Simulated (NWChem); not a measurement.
```
              SMILES  formula       geometry optimised at
-  -----------------  -------  --------------------------
A  [OH][Hf]([F])=[S]   HfHSOF               PBE0/def2-SVP
B            I/C=C\I   C2H2I2               PBE0/def2-SVP
C          C=C(Cl)CC   C4H7Cl  B3LYP/6-31G* (spherical d)
D    [NH2][Be][SiH3]  BeSiNH5         PBE-D3(BJ)/def2-SVP
```

Q: Rank by dipole moment, lowest first, as NWChem gives it at r2SCAN/def2-SVP; def2 core potentials past Kr. Flexible species stand in one conformer each, which need not be the lowest.

A: B (1.09 D), C (1.66 D), D (2.61 D), A (5.26 D)
